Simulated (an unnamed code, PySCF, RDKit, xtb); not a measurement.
# Solving BCClF, step by step, part 2 of 2

Only the formula BCClF is given (odd number of electrons). Aim: find the structure of lowest free energy at 298.15 K, then its properties.

xtb, the unnamed code and PySCF; isolated molecules. Earlier steps stand in the parts before.

### Step 13. Density, orbitals and dipole (PBE0/def2-TZVPD)

Input file input.yaml:

```yaml
crystal:
  periodic: [false, false, false]
  atoms:
    - {symbol: C, position_ang: [0.000000, 0.000000, -0.590606]}
    - {symbol: B, position_ang: [0.000000, 0.000000, 0.758840]}
    - {symbol: Cl, position_ang: [0.000000, 0.000000, -2.221686]}
    - {symbol: F, position_ang: [0.000000, 0.000000, 2.053452]}
basis:
  gaussian:
    orbitals: def2-TZVPD
magnetization:
  spin_polarized: true
  initial_magnetization: 1
hamiltonian:
  xc: pbe0
output: {forces: true, orbitals: {seedname: orbitals}}
```

On the command line:

```sh
$ dft run input.yaml --threads 1 --pin off --max-ram 2610MiB --events-out events.jsonl --progress --plain --runs-dir runs
```

Output, shortened:

```text
Warning: RAYON_NUM_THREADS=1 ignored (pool sized by the plan → 1); use --threads N
Functional definition: PBE0
  name "PBE0"
[...]
844 factors; their error is unknown
[...]
mean field -16943.82699460 eV, -622.6741571132 hartree, gradient 4.9e-5 eV, S^2 0.753544; 0 other end points of the search recorded, 0 dependent functions left out
[...]
reference -16943.82703776 eV, -622.6741586993 hartree; 19, 18 occupied and 141, 142 virtual orbitals, 844 factors
Total energy: -16943.82703776 eV, -622.6741586993 hartree
Atom 0 at     0.000000     0.000000    -0.590606 Å, force    -0.000000    -0.000000     0.081067 eV/Å
Atom 1 at     0.000000     0.000000     0.758840 Å, force     0.000000     0.000000    -0.400145 eV/Å
Atom 2 at     0.000000     0.000000    -2.221686 Å, force    -0.000000     0.000000     0.468211 eV/Å
Atom 3 at     0.000000     0.000000     2.053452 Å, force    -0.000000    -0.000000    -0.149133 eV/Å
Dipole moment:     0.000000    -0.000000    -0.001541 e Å
```

It took 17 s on 1 thread of Intel Xeon at 2.50GHz (Skylake/Cascade Lake), shared host.

### Step 14. Frequencies after a tight-binding relaxation (GFN2-xTB)

Input file start.xyz:

```xyz
4
c914
C      0.000000     0.000000    -0.590606
B      0.000000     0.000000     0.758840
Cl     0.000000     0.000000    -2.221686
F      0.000000     0.000000     2.053452
```

On the command line:

```sh
$ xtb start.xyz --gfn 2 --ohess tight --uhf 1
```

Output, shortened:

```text
* xtb version 6.7.1
[...]
          :  # basis functions                  22          :
[...]
          :  # electrons                        21          :
[...]
          :  Hamiltonian                  GFN2-xTB          :
[...]
          :  net charge                          0          :
          :  unpaired electrons                  1          :
[...]
   *** convergence criteria satisfied after 14 iterations ***
[...]
   *** GEOMETRY OPTIMIZATION CONVERGED AFTER 4 ITERATIONS ***
[...]
   *** convergence criteria satisfied after 3 iterations ***
[...]
         ::                     SUMMARY                     ::
         :::::::::::::::::::::::::::::::::::::::::::::::::::::
         :: total energy             -12.575651179498 Eh    ::
         :: gradient norm              0.000504898986 Eh/a0 ::
         :: HOMO-LUMO gap              6.030326729970 eV    ::
         ::.................................................::
         :: SCC energy               -12.665375278315 Eh    ::
         :: -> isotropic ES            0.033638755291 Eh    ::
         :: -> anisotropic ES          0.001959650982 Eh    ::
         :: -> anisotropic XC         -0.005368595367 Eh    ::
         :: -> dispersion             -0.001800844335 Eh    ::
         :: repulsion energy           0.089724098817 Eh    ::
         :: add. restraining           0.000000000000 Eh    ::
         :: total charge              -0.000000000000 e     ::
         :::::::::::::::::::::::::::::::::::::::::::::::::::::
[...]
        11        1.5000           -0.3655951              -9.9483 (HOMO)
        12                         -0.1439847              -3.9180 (LUMO)
[...]
     #   Z          covCN         q      C6AA      α(0)
     1   6 C        1.801    -0.095    33.815     9.397
     2   5 B        1.631     0.315    35.754    12.601
Molecule has the following symmetry elements: (Cinf) (sigma)
It seems to be the Cinfv point group
     3  17 Cl       0.895    -0.010    99.487    15.259
     4   9 F        0.722    -0.210    11.345     3.978
[...]
          | TOTAL ENERGY              -12.575651179498 Eh   |
          | TOTAL ENTHALPY            -12.559570702585 Eh   |
          | TOTAL FREE ENERGY         -12.591249735554 Eh   |
          | GRADIENT NORM               0.000504892561 Eh/α |
[...]
```

### Step 15. Electronic excitations (TD-CAM-B3LYP/def2-SVPD)

Input file mol.xyz:

```xyz
4
CBClF
C      0.000000     0.000000    -0.590606
B      0.000000     0.000000     0.758840
Cl     0.000000     0.000000    -2.221686
F      0.000000     0.000000     2.053452
```

Input file job.py:

```python
from pyscf import gto, dft, tdscf

mol = gto.M(
    atom='mol.xyz',
    verbose=3,
    max_memory=1860,
    basis='def2-svpd',
    spin=1,
)

mf = dft.UKS(mol)
mf.xc = 'cam-b3lyp'
mf = mf.density_fit(auxbasis='def2-universal-jkfit')
mf.grids.level = 2
mf.max_cycle = 100
mf.kernel()
if not mf.converged:
    mf = mf.newton().run(mf.mo_coeff, mf.mo_occ)

e_final = mf.e_tot
print('E = %.10f Eh' % e_final)

td = mf.TDA()
td.nstates = 5
td.kernel()
td.analyze()
roots = td.e * 27.211386
osc = td.oscillator_strength()
print('state   eV      nm      f')
for i, (w, f) in enumerate(zip(roots, osc), 1):
    print('%3d %9.4f %8.1f %9.5f' % (i, w, 1239.842 / w, f))
```

On the command line:

```sh
$ OMP_NUM_THREADS=1 python job.py
```

Output:

```text
WARN: HOMO -0.221871657891334 >= LUMO -0.221871657891335

converged SCF energy = -622.615236448479  <S^2> = 0.7530226  2S+1 = 2.0030203
E = -622.6152364485 Eh
Excitation energies (eV)
[0.08728389 4.70915021 5.24800021 5.43555247 5.50422368]

** Excitation energies and oscillator strengths **
state   eV      nm      f
  1    0.0873  14204.7   0.00000
  2    4.7092    263.3   0.00034
  3    5.2480    236.3   0.02651
  4    5.4356    228.1   0.00000
  5    5.5042    225.3   0.00327
```

The roots found:

```
excited state  energy (eV)  strength
            1        0.087    0.0000
            2        4.709    0.0003
            3        5.248    0.0265
            4        5.436    0.0000
            5        5.504    0.0033
```

### Step 16. The cation at the same geometry (PBE0/def2-TZVPD)

input.yaml: that of step 13 with these lines changed.

```diff
@@ -10,7 +10,4 @@
     orbitals: def2-TZVPD
-magnetization:
-  spin_polarized: true
-  initial_magnetization: 1
+total_charge: 1
 hamiltonian:
   xc: pbe0
-output: {forces: true, orbitals: {seedname: orbitals}}
```

On the command line:

```sh
$ dft run input.yaml --threads 1 --pin off --max-ram 2610MiB --events-out events.jsonl --progress --plain --runs-dir runs
```

Output:

```text
Warning: RAYON_NUM_THREADS=1 ignored (pool sized by the plan → 1); use --threads N
[... 2 set-up lines as earlier in the session ...]
  parameter a = 0.25
  parameter kappa = 0.804
  parameter beta = 0.06672455060314922
  exchange = (1 - a)*pbe_x(kappa = kappa, mu = beta*pi^2/3) + a*exact_x
  correlation = pbe_c(beta = beta)
844 factors; their error is unknown
mean field evaluation 1: about -16922.0799 eV, gradient 7.9e1 eV
mean field evaluation 2: about -16902.8797 eV, gradient 1.2e2 eV
mean field evaluation 4: about -16933.2798 eV, gradient 1.8e1 eV
mean field evaluation 8: about -16933.9547 eV, gradient 4.7e-2 eV
mean field evaluation 16: about -16933.9926 eV, gradient 1.6e-5 eV
mean field -16933.99261675 eV, -622.3127503931 hartree, gradient 1.6e-5 eV, S^2 0.000000; 0 other end points of the search recorded, 0 dependent functions left out
reference -16933.99264945 eV, -622.3127515948 hartree; 18, 18 occupied and 142, 142 virtual orbitals, 844 factors
Total energy: -16933.99264945 eV, -622.3127515948 hartree
```

Wall time 5.4 s (1 thread of Intel Xeon at 2.50GHz (Skylake/Cascade Lake), shared host).

Difference from the parent: 9.83 eV. Only this spin of the product was run; a higher spin can lie lower.

### Step 17. The anion at the same geometry (PBE0/def2-TZVPD)

input.yaml: that of step 16 with these lines changed.

```diff
@@ -8,6 +8,5 @@
 basis:
-  gaussian:
-    orbitals: def2-TZVPD
-total_charge: 1
-hamiltonian:
-  xc: pbe0
+  gaussian: {orbitals: def2-TZVPD}
+total_charge: -1
+scf: {lower_state_search: off}
+hamiltonian: {xc: {name: PBE0}}
```

On the command line:

```sh
$ dft run input.yaml --threads 1 --pin off --max-ram 2610MiB --events-out events.jsonl --progress --plain --runs-dir runs
```

Output, shortened:

```text
Warning: RAYON_NUM_THREADS=1 ignored (pool sized by the plan → 1); use --threads N
[... 2 set-up lines as earlier in the session ...]
[...]
844 factors; their error is unknown
[...]
mean field -16945.48029025 eV, -622.7349146075 hartree, gradient 5.4e-6 eV, S^2 0.000000; 0 other end points of the search recorded, 0 dependent functions left out
reference -16945.48032768 eV, -622.7349159830 hartree; 19, 19 occupied and 141, 141 virtual orbitals, 844 factors
Total energy: -16945.48032768 eV, -622.7349159830 hartree
Checks for a lower state left out: stability, starts, cluster_reference, orbital_swaps, neighbouring_geometries, increment
```

Run time: 4.5 s. Hardware: 1 thread of Intel Xeon at 2.50GHz (Skylake/Cascade Lake), shared host.

Parent less the species with the added electron: 1.65 eV.

### Step 18. The quartet at the same geometry (PBE0/def2-TZVPD)

input.yaml: that of step 17 with these lines changed.

```diff
@@ -8,5 +8,8 @@
 basis:
-  gaussian: {orbitals: def2-TZVPD}
-total_charge: -1
-scf: {lower_state_search: off}
-hamiltonian: {xc: {name: PBE0}}
+  gaussian:
+    orbitals: def2-TZVPD
+magnetization:
+  spin_polarized: true
+  initial_magnetization: 3
+hamiltonian:
+  xc: pbe0
```

On the command line:

```sh
$ dft run input.yaml --threads 1 --pin off --max-ram 2610MiB --events-out events.jsonl --progress --plain --runs-dir runs
```

Output, shortened:

```text
Warning: RAYON_NUM_THREADS=1 ignored (pool sized by the plan → 1); use --threads N
[... 7 set-up lines as earlier in the session ...]
844 factors; their error is unknown
mean field evaluation 1: about -16932.2551 eV, gradient 3.9e1 eV
mean field evaluation 2: about -16919.6154 eV, gradient 6.1e1 eV
mean field evaluation 4: about -16939.6123 eV, gradient 4.2e0 eV
mean field evaluation 8: about -16939.7324 eV, gradient 1.5e-1 eV
mean field evaluation 16: about -16939.7750 eV, gradient 7.0e-4 eV
mean field -16939.77500427 eV, -622.5252492149 hartree, gradient 1.2e-5 eV, S^2 3.757397; 3 other end points of the search recorded, 0 dependent functions left out
reference -16939.77504481 eV, -622.5252507049 hartree; 20, 17 occupied and 140, 143 virtual orbitals, 844 factors
Total energy: -16939.77504481 eV, -622.5252507049 hartree
```

It took 17 s on 1 thread of Intel Xeon at 2.50GHz (Skylake/Cascade Lake), shared host.

It lies 4.05 eV above the doublet.

### Step 19. Stability of the SCF solution (PBE0/def2-SVP)

Input file input.py:

```python
# F[B][C]Cl
from pyscf import gto, dft

system = gto.Mole()
system.atom = '''
C    0.000000   0.000000  -0.590606
B    0.000000   0.000000   0.758840
Cl   0.000000   0.000000  -2.221686
F    0.000000   0.000000   2.053452
'''
system.verbose = 3
system.spin = 1
system.basis = 'def2-svp'
system.max_memory = 1860
system.build()

mf = dft.UKS(system, xc='pbe0')
mf = mf.density_fit(auxbasis='def2-universal-jkfit')
mf.grids.level = 3
mf.max_cycle = 100
mf.kernel()
if not mf.converged:
    mf = mf.newton().run(mf.mo_coeff, mf.mo_occ)

e_tot = mf.e_tot
print('Final energy', e_tot)
mo_i, mo_e, stable_i, stable_e = mf.stability(internal=True, external=True, return_status=True)
print('stable: internal', stable_i, 'external', stable_e)
```

On the command line:

```sh
$ OMP_NUM_THREADS=1 python input.py
```

Output:

```text
WARN: HOMO -0.235459122321648 >= LUMO -0.235459122321648

converged SCF energy = -622.321239204127  <S^2> = 0.75250243  2S+1 = 2.0025009
Final energy -622.3212392041272
<class 'pyscf.df.df_jk.DFUKS'> wavefunction is stable in the internal stability analysis
<class 'pyscf.df.df_jk.DFUKS'> wavefunction is stable in the real -> complex stability analysis
<class 'pyscf.df.df_jk.DFUKS'> wavefunction has an UHF/UKS -> GHF/GKS instability
stable: internal True external False
```

Hardware: 1 thread of Intel Xeon at 2.50GHz (Skylake/Cascade Lake), shared host.

The stability test raises a flag; for an open shell a flag towards a general spinor solution can be the free rotation of the spin.

### Step 20. Outcome

This closing draws on all 2 parts.

| quantity | value |
| --- | --- |
| lowest structure found | F[B][C]Cl, doublet, C∞v |
| next finalist | F/[C]=B/Cl, doublet, 19.1 kcal/mol higher in G |
| share at equilibrium, among the finalists | 100.0 % |
| funnel | 21 starts, 7 minima at GFN2-xTB, 5 screening runs, 3 relaxed, 2 ranked |
| harmonic wavenumbers, lowest and highest (PBE0-D3(BJ)/def2-SVP) | 164 and 2051 cm⁻¹ |
| rotational constants, same geometry | 0.06848 cm⁻¹ |
| dipole moment (PBE0/def2-TZVPD) | 0.01 D |
| HOMO energy (highest over α and β) (PBE0/def2-TZVPD) | -6.39 eV |
| LUMO energy (lowest over α and β) (PBE0/def2-TZVPD) | -3.74 eV |
| lowest excitation (TD-CAM-B3LYP/def2-SVPD) | 0.09 eV (f = 0.000) |
| strongest of the states computed, same level | 5.25 eV (f = 0.027) |
| vertical ionisation energy (to the singlet cation) | 9.83 eV |
| vertical electron affinity | 1.65 eV |
| vertical quartet less doublet | +4.05 eV |

The search ends on `F[B][C]Cl`. Among the finalists first place is clear (19.1 kcal/mol); structures outside the list aren't covered. GFN2-xTB, HF/STO-3G, r2SCAN-D4/def2-SVP, PBE0-D3(BJ)/def2-SVP, HF/def2-SVP and MP2/def2-SVP already put its bonding pattern lowest among the structures in one piece. The lowest root, under 0.4 eV, can be the other component of a degenerate ground state rather than an excitation. The stability test raises a flag; for an open shell a flag towards a general spinor solution can be the free rotation of the spin. Lowest found is not proven lowest: the search is finite, and each finalist counts with one conformer.
